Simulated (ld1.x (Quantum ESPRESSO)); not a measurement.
# Pseudopotential generation for Mn: ultrasoft, PBE

Do these settings give a usable potential? It is generated, then checked for transferability, scattering, ghosts and hardness.

The numbers are computed with ld1.x (Quantum ESPRESSO) 7.5 (PBE, scalar-relativistic, spin-unpolarised reference atom).

### Step 1. The design

The settings as typed:

```
element                 : manganese (Mn, Z = 25)
type                    : ultrasoft
frozen core             : [Ne]
valence charge          : 15
reference configuration : 3s2 3p6 3d5 4s2 4p0
partial waves           : 3s (bound): rcut 1.25, rcutus 1.35 bohr; 4s (bound): rcut 1.25, rcutus 1.35 bohr; 3p (bound): rcut 1.25, rcutus 1.50 bohr; 4p (bound, empty): rcut 1.25, rcutus 1.50 bohr; 3d (bound): rcut 0.90, rcutus 1.15 bohr; 3d channel at 0.8 Ry: rcut 0.90, rcutus 1.15 bohr
local potential         : all-electron potential smoothed inside 0.95 bohr (lloc = -1)
core correction         : Bessel-smoothed model core, default radius (core density twice the valence density)
augmentation charge     : PSQ, inside the norm-conserving radii
```

### Step 2. Generating the potential

Input file Mn.in:

```
 &input
   title='Mn', zed=25., rel=1, dft='PBE', iswitch=3,
   config='[Ar] 3d5 4s2 4p0',
   nld=3, rlderiv=1.65, eminld=-8.0, emaxld=5.0, deld=0.04
 /
 &inputp
   pseudotype=3, tm=.true., lloc=-1, rcloc=0.95,
   nlcc=.true., new_core_ps=.true.,
   which_augfun='PSQ', rmatch_augfun_nc=.true.,
   file_pseudopw='Mn.UPF', file_wfcaegen='ae.wfc', file_wfcncgen='nc.wfc', file_beta='beta', file_chi='chi', file_wfcusgen='us.wfc'
 /
6
3S  1  0   2.00   0.00  1.25  1.35  0.0
4S  2  0   2.00   0.00  1.25  1.35  0.0
3P  2  1   6.00   0.00  1.25  1.50  0.0
4P  3  1   0.00   0.00  1.25  1.50  0.0
3D  3  2   5.00   0.00  0.90  1.15  0.0
3D  3  2   0.00   0.80  0.90  1.15  0.0
 &test
   configts(1)='3s2 3p6 3d5 4s2 4p0'
 /
```

Run with:

```sh
$ ld1.x < Mn.in > Mn.out
```

What the program wrote to Mn.out (without the banner and most projector matrices):

```text
     Program LD1 v.7.5
     --------------------------- All-electron run ----------------------------

     Mn
     scalar relativistic calculation

     atomic number is 25.00
     dft =PBE   lsd =0 sic =0 latt =0  beta=0.20 tr2=1.0E-14
     Exchange-correlation= PBE
                           (   1   4   3   4   0   0   0)
     mesh =1187 r(mesh) = 100.09544 a.u. xmin = -7.00 dx = 0.01250
     1 Ry =  13.60569312 eV, c = 137.03599908

     n l     nl                  e(Ry)          e(Ha)          e(eV)
     1 0     1S 1( 2.00)      -472.5632      -236.2816     -6429.5493
     2 0     2S 1( 2.00)       -54.6792       -27.3396      -743.9485
     2 1     2P 1( 6.00)       -46.3180       -23.1590      -630.1890
     3 0     3S 1( 2.00)        -6.3120        -3.1560       -85.8792
     3 1     3P 1( 6.00)        -4.0125        -2.0063       -54.5931
     3 2     3D 1( 5.00)        -0.4977        -0.2488        -6.7709
     4 0     4S 1( 2.00)        -0.3753        -0.1877        -5.1069
     4 1     4P 1( 0.00)        -0.1007        -0.0504        -1.3704

     final scf error:  4.0E-15 reached in  30 iterations

     Etot =   -2316.594182 Ry,   -1158.297091 Ha,  -31518.869530 eV

     Ekin =    2342.158424 Ry,    1171.079212 Ha,   31866.688766 eV
     Encl =   -5530.002709 Ry,   -2765.001355 Ha,  -75239.519833 eV
     Eh   =     975.096519 Ry,     487.548260 Ha,   13266.864008 eV
     Exc  =    -103.846416 Ry,     -51.923208 Ha,   -1412.902472 eV

     normalization and overlap integrals

     s(1S/1S) =  1.000000  <r> =   0.0609  <r2> =    0.0050  r(max) =   0.0400
     s(2S/2S) =  1.000000  <r> =   0.2794  <r2> =    0.0922  r(max) =   0.2331
     s(2P/2P) =  1.000000  <r> =   0.2471  <r2> =    0.0751  r(max) =   0.1885
     s(3S/3S) =  1.000000  <r> =   0.8515  <r2> =    0.8370  r(max) =   0.7361
     s(3P/3P) =  1.000000  <r> =   0.9042  <r2> =    0.9647  r(max) =   0.7547
     s(3D/3D) =  1.000000  <r> =   1.2233  <r2> =    2.0288  r(max) =   0.7642
     s(4S/4S) =  1.000000  <r> =   3.0940  <r2> =   11.1372  r(max) =   2.5058
     s(4P/4P) =  1.000000  <r> =   4.5354  <r2> =   24.7127  r(max) =   3.4251

     ------------------------ End of All-electron run ------------------------

     --------------------- Generating US pseudopotential ---------------------

      Generating local potential from pseudized AE potential:
      Matching radius rcloc =   0.9500

      Local pseudo, rcloc= 0.957 Estimated cut-off energy=    26.93 Ry

      Computing core charge for nlcc:

       r > 0.42 : true rho core
      Core charge pseudized with two Bessel functions
      Integrated core pseudo-charge :   6.88
      Wfc-us  3S rcutus= 1.358  Estimated cut-off energy=    29.09 Ry
      Wfc-us  4S rcutus= 1.358  Estimated cut-off energy=    58.82 Ry
      Wfc-us  3P rcutus= 1.501  Estimated cut-off energy=    37.44 Ry
      Wfc-us  4P rcutus= 1.501  Estimated cut-off energy=    70.04 Ry
      Wfc-us  3D rcutus= 1.140  Estimated cut-off energy=    87.43 Ry
      Wfc-us  3D rcutus= 1.140  Estimated cut-off energy=    93.49 Ry

     Q pseudized with Bessel functions
     Expected ecutrho=     513.3551 due to l1=  2   l2=  2

     ------------------- End of pseudopotential generation -------------------

     [... the all-electron block is printed once more ...]


     Computing logarithmic derivative in   1.64855
     Computing logarithmic derivative in   1.64855
     Computing the partial wave expansion
     R is outside the sphere for l=    0 j= 0.00
     R is outside the sphere for l=    0 j= 0.00
     R is outside the sphere for l=    1 j= 0.00
     R is outside the sphere for l=    1 j= 0.00
     R is outside the sphere for l=    2 j= 0.00
     R is outside the sphere for l=    2 j= 0.00

     ---------------------- Testing the pseudopotential ----------------------

     Mn
     scalar relativistic calculation

     atomic number is 25.00   valence charge is 15.00
     dft =PBE   lsd =0 sic =0 latt =0  beta=0.20 tr2=1.0E-14
     mesh =1187 r(mesh) = 100.09544 xmin = -7.00 dx = 0.01250

     n l     nl             e AE (Ry)        e PS (Ry)    De AE-PS (Ry)
     1 0     3S   1( 2.00)       -6.31200       -6.31196       -0.00005
     2 1     3P   1( 6.00)       -4.01252       -4.01248       -0.00004
     3 2     3D   1( 5.00)       -0.49765       -0.49763       -0.00003
     2 0     4S   1( 2.00)       -0.37535       -0.37534       -0.00001
     3 1     4P   1( 0.00)       -0.10072       -0.10072       -0.00000

     eps = 4.0E-15  iter =  6

     Etot =   -2316.594182 Ry,   -1158.297091 Ha,  -31518.869530 eV
     Etotps =  -242.138903 Ry,    -121.069452 Ha,   -3294.467608 eV

     Ekin =      71.910025 Ry,      35.955012 Ha,     978.385729 eV
     Encl =    -478.530695 Ry,    -239.265347 Ha,   -6510.741782 eV
     Ehrt =     175.480678 Ry,      87.740339 Ha,    2387.536254 eV
     Ecxc =     -57.999194 Ry,     -28.999597 Ha,    -789.119232 eV
     (Ecc =     -32.746037 Ry,     -16.373019 Ha,    -445.532534 eV)
     Epseu=      47.000283 Ry,      23.500141 Ha,     639.471423 eV

     ---------------------- End of pseudopotential test ----------------------
```

It took 3.6 s on 1 thread of Intel Xeon 6975P-C, shared host. This counts the later configuration tests of the new file too.

Partial waves on a coarse radial grid (AE all-electron, PS pseudo):

| r (bohr) | 3s AE | 3s PS |
| --- | --- | --- |
| 0.075 | 0.0464 | 0.2476 |
| 0.150 | -0.5572 | 0.4853 |
| 0.225 | -0.5930 | 0.7038 |
| 0.300 | -0.2555 | 0.8950 |
| 0.375 | 0.1916 | 1.0525 |
| 0.450 | 0.5970 | 1.1721 |
| 0.525 | 0.9014 | 1.2516 |
| 0.600 | 1.0945 | 1.2911 |
| 0.675 | 1.1902 | 1.2933 |
| 0.750 | 1.2101 | 1.2621 |
| 0.825 | 1.1765 | 1.2033 |
| 0.900 | 1.1082 | 1.1236 |
| 0.975 | 1.0199 | 1.0298 |
| 1.050 | 0.9223 | 0.9287 |
| 1.125 | 0.8228 | 0.8264 |
| 1.200 | 0.7262 | 0.7277 |
| 1.275 | 0.6354 | 0.6357 |
| 1.350 | 0.5522 | 0.5522 |
| 1.425 | 0.4771 | 0.4771 |
| 1.500 | 0.4102 | 0.4102 |
| 1.575 | 0.3513 | 0.3513 |
| 1.650 | 0.2999 | 0.2999 |
| 1.725 | 0.2552 | 0.2552 |
| 1.800 | 0.2167 | 0.2167 |
| 1.875 | 0.1836 | 0.1836 |
| 1.950 | 0.1552 | 0.1552 |

### Step 3. Transferability test

Input file Mn.test.in:

```
 &input
   title='Mn', zed=25., rel=1, dft='PBE', iswitch=2,
   config='[Ar] 3d5 4s2 4p0'
 /
 &test
   file_pseudo='Mn.UPF', nconf=8,
   configts(1)='3s2 3p6 3d5 4s2 4p0',
   configts(2)='3s2 3p6 3d5 4s1 4p0',
   configts(3)='3s2 3p6 3d5 4s0 4p0',
   configts(4)='3s2 3p6 3d4 4s0 4p0',
   configts(5)='3s2 3p6 3d6 4s1 4p0',
   configts(6)='3s2 3p6 3d6 4s0 4p0',
   configts(7)='3s2 3p6 3d5 4s0 4p2',
   configts(8)='3s2 3p6 3d4 4s2 4p0'
 /
```

Run with:

```sh
$ ld1.x < Mn.test.in > Mn.test.out
```

Mn.test.out, the pseudopotential blocks:

```text
     ---------------------- Testing the pseudopotential ----------------------

     Mn
     scalar relativistic calculation

     atomic number is 25.00   valence charge is 15.00
     dft =PBE   lsd =0 sic =0 latt =0  beta=0.20 tr2=1.0E-14
     mesh =1187 r(mesh) = 100.09544 xmin = -7.00 dx = 0.01250

     n l     nl             e AE (Ry)        e PS (Ry)    De AE-PS (Ry)
     1 0     3S   1( 2.00)       -6.31200       -6.31196       -0.00005
     2 1     3P   1( 6.00)       -4.01252       -4.01248       -0.00004
     3 2     3D   1( 5.00)       -0.49765       -0.49763       -0.00003
     2 0     4S   1( 2.00)       -0.37535       -0.37534       -0.00001
     3 1     4P   1( 0.00)       -0.10072       -0.10072       -0.00000

     eps = 4.0E-15  iter =  6

     Etot =   -2316.594182 Ry,   -1158.297091 Ha,  -31518.869530 eV
     Etotps =  -242.138903 Ry,    -121.069452 Ha,   -3294.467608 eV

     Ekin =      71.910025 Ry,      35.955012 Ha,     978.385729 eV
     Encl =    -478.530695 Ry,    -239.265347 Ha,   -6510.741782 eV
     Ehrt =     175.480678 Ry,      87.740339 Ha,    2387.536254 eV
     Ecxc =     -57.999194 Ry,     -28.999597 Ha,    -789.119232 eV
     (Ecc =     -32.746037 Ry,     -16.373019 Ha,    -445.532534 eV)
     Epseu=      47.000283 Ry,      23.500141 Ha,     639.471423 eV

     ---------------------- End of pseudopotential test ----------------------

     ---------------------- Testing the pseudopotential ----------------------

     Mn
     [...]
     n l     nl             e AE (Ry)        e PS (Ry)    De AE-PS (Ry)
     1 0     3S   1( 2.00)       -6.91644       -6.91726        0.00081
     2 1     3P   1( 6.00)       -4.61791       -4.61828        0.00037
     3 2     3D   1( 5.00)       -1.09569       -1.09589        0.00020
     2 0     4S   1( 1.00)       -0.87298       -0.87299        0.00001
     3 1     4P   1( 0.00)       -0.52869       -0.52843       -0.00026

     eps = 3.0E-15  iter = 14

     Etot =   -2315.975618 Ry,   -1157.987809 Ha,  -31510.453542 eV
     Etotps =  -241.520295 Ry,    -120.760148 Ha,   -3286.051021 eV
     dEtot_ae =       0.618564 Ry
     dEtot_ps =       0.618608 Ry,   Delta E=      -0.000044 Ry

     [...]
     ---------------------- End of pseudopotential test ----------------------

     ---------------------- Testing the pseudopotential ----------------------

     Mn
     [...]
     n l     nl             e AE (Ry)        e PS (Ry)    De AE-PS (Ry)
     1 0     3S   1( 2.00)       -7.62193       -7.62431        0.00238
     2 1     3P   1( 6.00)       -5.32345       -5.32459        0.00114
     3 2     3D   1( 5.00)       -1.78734       -1.78801        0.00067
     2 0     4S   1( 0.00)       -1.42860       -1.42892        0.00031
     3 1     4P   1( 0.00)       -1.02115       -1.02024       -0.00090

     eps = 3.1E-15  iter = 16

     Etot =   -2314.829120 Ry,   -1157.414560 Ha,  -31494.854637 eV
     Etotps =  -240.373577 Ry,    -120.186788 Ha,   -3270.449122 eV
     dEtot_ae =       1.765062 Ry
     dEtot_ps =       1.765326 Ry,   Delta E=      -0.000264 Ry

     [...]
     ---------------------- End of pseudopotential test ----------------------

     ---------------------- Testing the pseudopotential ----------------------

     Mn
     [...]
     n l     nl             e AE (Ry)        e PS (Ry)    De AE-PS (Ry)
     1 0     3S   1( 2.00)       -8.95436       -8.94987       -0.00449
     2 1     3P   1( 6.00)       -6.63637       -6.63112       -0.00525  !
     3 2     3D   1( 4.00)       -3.02839       -3.02256       -0.00583  !
     2 0     4S   1( 0.00)       -2.21721       -2.21805        0.00084
     3 1     4P   1( 0.00)       -1.72124       -1.72160        0.00037

     eps = 1.2E-15  iter = 12

     Etot =   -2312.438988 Ry,   -1156.219494 Ha,  -31462.335241 eV
     Etotps =  -237.985072 Ry,    -118.992536 Ha,   -3237.951854 eV
     dEtot_ae =       4.155194 Ry
     dEtot_ps =       4.153831 Ry,   Delta E=       0.001362 Ry

     [...]
     ---------------------- End of pseudopotential test ----------------------

     ---------------------- Testing the pseudopotential ----------------------

     Mn
     [...]
     n l     nl             e AE (Ry)        e PS (Ry)    De AE-PS (Ry)
     1 0     3S   1( 2.00)       -5.99865       -6.00077        0.00212
     2 1     3P   1( 6.00)       -3.70967       -3.71037        0.00069
     3 2     3D   1( 6.00)       -0.24795       -0.24778       -0.00017
     2 0     4S   1( 1.00)       -0.30376       -0.30355       -0.00021
     3 1     4P   1( 0.00)       -0.06814       -0.06776       -0.00038

     eps = 3.7E-15  iter = 15

     Etot =   -2316.620480 Ry,   -1158.310240 Ha,  -31519.227335 eV
     Etotps =  -242.165320 Ry,    -121.082660 Ha,   -3294.827030 eV
     dEtot_ae =      -0.026298 Ry
     dEtot_ps =      -0.026417 Ry,   Delta E=       0.000119 Ry

     [...]
     ---------------------- End of pseudopotential test ----------------------

     ---------------------- Testing the pseudopotential ----------------------

     Mn
     [...]
     n l     nl             e AE (Ry)        e PS (Ry)    De AE-PS (Ry)
     1 0     3S   1( 2.00)       -6.53895       -6.54213        0.00317
     2 1     3P   1( 6.00)       -4.25272       -4.25393        0.00121
     3 2     3D   1( 6.00)       -0.78680       -0.78676       -0.00004
     2 0     4S   1( 0.00)       -0.76259       -0.76229       -0.00029
     3 1     4P   1( 0.00)       -0.45155       -0.45034       -0.00121

     eps = 6.8E-15  iter = 12

     Etot =   -2316.093436 Ry,   -1158.046718 Ha,  -31512.056536 eV
     Etotps =  -241.638484 Ry,    -120.819242 Ha,   -3287.659058 eV
     dEtot_ae =       0.500746 Ry
     dEtot_ps =       0.500419 Ry,   Delta E=       0.000327 Ry

     [...]
     ---------------------- End of pseudopotential test ----------------------

     ---------------------- Testing the pseudopotential ----------------------

     Mn
     [...]
     n l     nl             e AE (Ry)        e PS (Ry)    De AE-PS (Ry)
     1 0     3S   1( 2.00)       -6.53695       -6.54254        0.00559  !
     2 1     3P   1( 6.00)       -4.23785       -4.24093        0.00308
     3 2     3D   1( 5.00)       -0.71261       -0.71397        0.00136
     2 0     4S   1( 0.00)       -0.50652       -0.50820        0.00168
     3 1     4P   1( 2.00)       -0.20048       -0.20029       -0.00019

     eps = 8.3E-15  iter = 19

     Etot =   -2316.011362 Ry,   -1158.005681 Ha,  -31510.939855 eV
     Etotps =  -241.554509 Ry,    -120.777255 Ha,   -3286.516527 eV
     dEtot_ae =       0.582820 Ry
     dEtot_ps =       0.584394 Ry,   Delta E=      -0.001573 Ry

     [...]
     ---------------------- End of pseudopotential test ----------------------

     ---------------------- Testing the pseudopotential ----------------------

     Mn
     [...]
     n l     nl             e AE (Ry)        e PS (Ry)    De AE-PS (Ry)
     1 0     3S   1( 2.00)       -7.38049       -7.37355       -0.00694  !
     2 1     3P   1( 6.00)       -5.06571       -5.06013       -0.00559  !
     3 2     3D   1( 4.00)       -1.48633       -1.48112       -0.00522  !
     2 0     4S   1( 2.00)       -0.99661       -0.99651       -0.00010
     3 1     4P   1( 0.00)       -0.61290       -0.61404        0.00115

     eps = 5.3E-15  iter = 13

     Etot =   -2315.624946 Ry,   -1157.812473 Ha,  -31505.682401 eV
     Etotps =  -241.171509 Ry,    -120.585755 Ha,   -3281.305546 eV
     dEtot_ae =       0.969236 Ry
     dEtot_ps =       0.967394 Ry,   Delta E=       0.001842 Ry

     [...]
     ---------------------- End of pseudopotential test ----------------------
```

Energies count from the reference configuration 3s2 3p6 3d5 4s2 4p0; the error is all-electron less pseudo. The frozen-core shift comes from a second all-electron run, not shown, with the core orbitals held at their reference shape; it is that run's ΔE less the relaxed one.

```csv
valence configuration,charge,ΔE all-electron (eV),error AE − PS (meV),frozen-core shift (meV)
3s2 3p6 3d5 4s1 4p0,+1,8.416,-0.6,+0.8
3s2 3p6 3d5 4s0 4p0,+2,24.015,-3.6,+2.0
3s2 3p6 3d4 4s0 4p0,+3,56.534,+19,-0.9
3s2 3p6 3d6 4s1 4p0,0,-0.358,+1.6,+2.7
3s2 3p6 3d6 4s0 4p0,+1,6.813,+4.4,+4.0
3s2 3p6 3d5 4s0 4p2,0,7.930,-21,+0.8
3s2 3p6 3d4 4s2 4p0,+1,13.187,+25,-2.9
```

### Step 4. Scattering by logarithmic derivatives

Taken from the files of the generation run. The phase is arctan(r·u′/u) with u = r·R, unwrapped, with energies in Ry. A pole is an energy at which the radial function vanishes at the test radius. The pseudo phase is shifted by a multiple of π to meet the all-electron one at the reference energy. Levels narrower than the energy grid can be missing from the poles. Left out: p, where the overlap operator is not positive , so their phases aren't trusted. The last column is the largest difference on the grid between −1 and +1 Ry.

```tsv
channel	radius (bohr)	reference (Ry)	poles AE	poles PS	window around the reference with phases within 0.05 rad (Ry)	largest difference near zero (rad)
s	1.65	-0.38	-5.88	-5.88	the whole range	0.000
d	1.65	-0.50	0.55	0.55	the whole range	0.000
```

Phases (rad) along the scan:

| E (Ry) | s AE | s PS | d AE | d PS |
| --- | --- | --- | --- | --- |
| -8.00 | 1.226 | 1.226 | 1.355 | 1.355 |
| -7.52 | 1.146 | 1.146 | 1.348 | 1.348 |
| -7.04 | 0.905 | 0.905 | 1.340 | 1.340 |
| -6.56 | -0.665 | -0.665 | 1.331 | 1.331 |
| -6.08 | -1.487 | -1.487 | 1.321 | 1.321 |
| -5.60 | -1.638 | -1.638 | 1.309 | 1.309 |
| -5.12 | -1.704 | -1.703 | 1.296 | 1.296 |
| -4.64 | -1.744 | -1.744 | 1.280 | 1.280 |
| -4.16 | -1.775 | -1.775 | 1.260 | 1.260 |
| -3.68 | -1.802 | -1.802 | 1.235 | 1.235 |
| -3.20 | -1.827 | -1.827 | 1.202 | 1.202 |
| -2.72 | -1.854 | -1.854 | 1.156 | 1.156 |
| -2.24 | -1.883 | -1.883 | 1.085 | 1.085 |
| -1.76 | -1.916 | -1.915 | 0.958 | 0.957 |
| -1.28 | -1.954 | -1.954 | 0.664 | 0.664 |
| -0.80 | -2.001 | -2.001 | -0.190 | -0.190 |
| -0.32 | -2.060 | -2.060 | -1.117 | -1.117 |
| 0.16 | -2.139 | -2.139 | -1.447 | -1.446 |
| 0.64 | -2.246 | -2.246 | -1.591 | -1.591 |
| 1.12 | -2.400 | -2.400 | -1.678 | -1.678 |
| 1.60 | -2.627 | -2.626 | -1.743 | -1.743 |
| 2.08 | -2.950 | -2.949 | -1.800 | -1.800 |
| 2.56 | -3.344 | -3.341 | -1.856 | -1.857 |
| 3.04 | -3.708 | -3.705 | -1.919 | -1.920 |
| 3.52 | -3.978 | -3.974 | -1.996 | -1.997 |
| 4.00 | -4.161 | -4.158 | -2.098 | -2.099 |
| 4.48 | -4.287 | -4.284 | -2.243 | -2.245 |
| 4.96 | -4.376 | -4.373 | -2.468 | -2.470 |

### Step 5. Plane-wave convergence, by spherical Bessel functions

This step uses the generator's waves and projectors in a separate script. Basis: spherical Bessel functions vanishing at 20 bohr, q² up to the cutoff; potential fixed at the reference.

No cutoffs are read. The overlap operator is not positive in p (lowest eigenvalue -0.608), so the test is not defined there. The ghost test is not conclusive.

### Step 6. Outcome

| quantity | value |
| --- | --- |
| cutoffs | not determined |
| bound ghosts | not determined |
| largest test error (AE − PS) | +25 meV, for 3s2 3p6 3d4 4s2 4p0 |
| largest phase difference near zero energy, channels read | 0.000 rad |
| lowest eigenvalue of the overlap (Bessel basis) | -0.608 (p) |
| density cutoff estimated by the generator | 513 Ry |

In words: The overlap operator is not positive definite in p, so a plane-wave run would break down once the basis is large enough. By total energies transferability is fair: the largest error is 25 meV on 13.2 eV, for 3s2 3p6 3d4 4s2 4p0. Freezing the core alone would shift it much less, so the error comes from the pseudisation. No cutoffs are read. Ghosts could not be judged. Near zero energy the phases of the channels with partial waves that could be evaluated agree within 0.001 rad.
